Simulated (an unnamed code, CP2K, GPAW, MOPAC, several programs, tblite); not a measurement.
## What each method gives for RbCaI3 (cubic perovskite)

RbCaI3 (cubic perovskite), relaxed with r2SCAN in the unnamed code, was computed with several methods. Space group Pm-3m (No. 221), cubic; conventional cell a = 6.152 Å, 46.56 Å³ an atom. Around Rb lie 12 I at 4.35 Å; around Ca lie 6 I at 3.08 Å; around I lie 2 Ca at 3.08 Å and 4 Rb at 4.35 Å. These are computed values for a spin-unpolarised cell that may be hypothetical; none is a measurement.

```
CELL_PARAMETERS angstrom
6.15165 0.00000 0.00000
0.00000 6.15165 0.00000
0.00000 0.00000 6.15165
ATOMIC_POSITIONS crystal
Rb 0.00000 0.00000 0.00000
Ca 0.50000 0.50000 0.50000
I 0.50000 0.50000 0.00000
I 0.50000 0.00000 0.50000
I 0.00000 0.50000 0.50000
```

Gaps and times are for a single point on this cell; volume and bulk modulus come from each method's own relaxation or energy curve at fixed shape. Times are rough, from shared hosts (Arm Neoverse V2), and each method has its own mesh and cell size. GFN1-xTB (tblite): levels, charges or heat of formation failed a check of plausibility, so no values are given. PM6 (MOPAC), PM7 (MOPAC), GFN1-xTB (tblite), GFN2-xTB (tblite) treat a cluster of cells at its zone centre, which samples few k points: where these miss a band edge, the gap comes out too large for that reason alone. Gaps from k meshes are read at a limited set of points (mesh, symmetry points, PBE's band edges), so each method's own least gap may be somewhat smaller. xTB and the PM methods were fitted mostly to molecules, and can miss a solid's gap by electronvolts. Minimal bases can be far off for gaps. GLLB-SC's gap includes the derivative discontinuity. d marks a direct gap, i an indirect one (no mark: not told apart), a dash a value that wasn't computed or didn't pass its checks.

```csv
method,kind,gap (eV),own volume (Å³/atom),bulk modulus (GPa),atoms computed,processor time
GFN1-xTB (tblite),tight binding,–,–,–,40,–
PM7 (MOPAC),semi-empirical,9.11,44.60,37,40,–
"light PBE (260 eV, its own mesh)",light plane-wave,3.44 i,–,–,5,2.3 s
GFN2-xTB (tblite),tight binding,3.38,–,–,40,–
PM6 (MOPAC),semi-empirical,5.73,–,–,40,–
PBE,semilocal,3.46 i,47.50,15,5,8.3 s
PBE/SZV (CP2K),small basis,2.59 i,–,–,5,–
r2SCAN,semilocal,4.09 i,46.56,17,5,17 s
PBE/DZVP (CP2K),small basis,3.44 i,47.73,15,5,–
GLLB-SC (GPAW),model potential,6.62,–,–,5,–
```

Against r2SCAN (4.09 eV) the nearest gap at the points sampled is that of PBE (-0.63 eV) and the farthest that of PM7 (MOPAC) (+5.02 eV). r2SCAN is only a yardstick of convenience: semilocal gaps usually lie below measured ones, which GLLB-SC and hybrids aim to mend.

Volumes against r2SCAN's: PM7 (MOPAC) -4.2 %, PBE +2.0 %, PBE/DZVP (CP2K) +2.5 %.

No spin-orbit coupling is included; it can move band edges with weight on the heavy atoms by tenths of an eV.
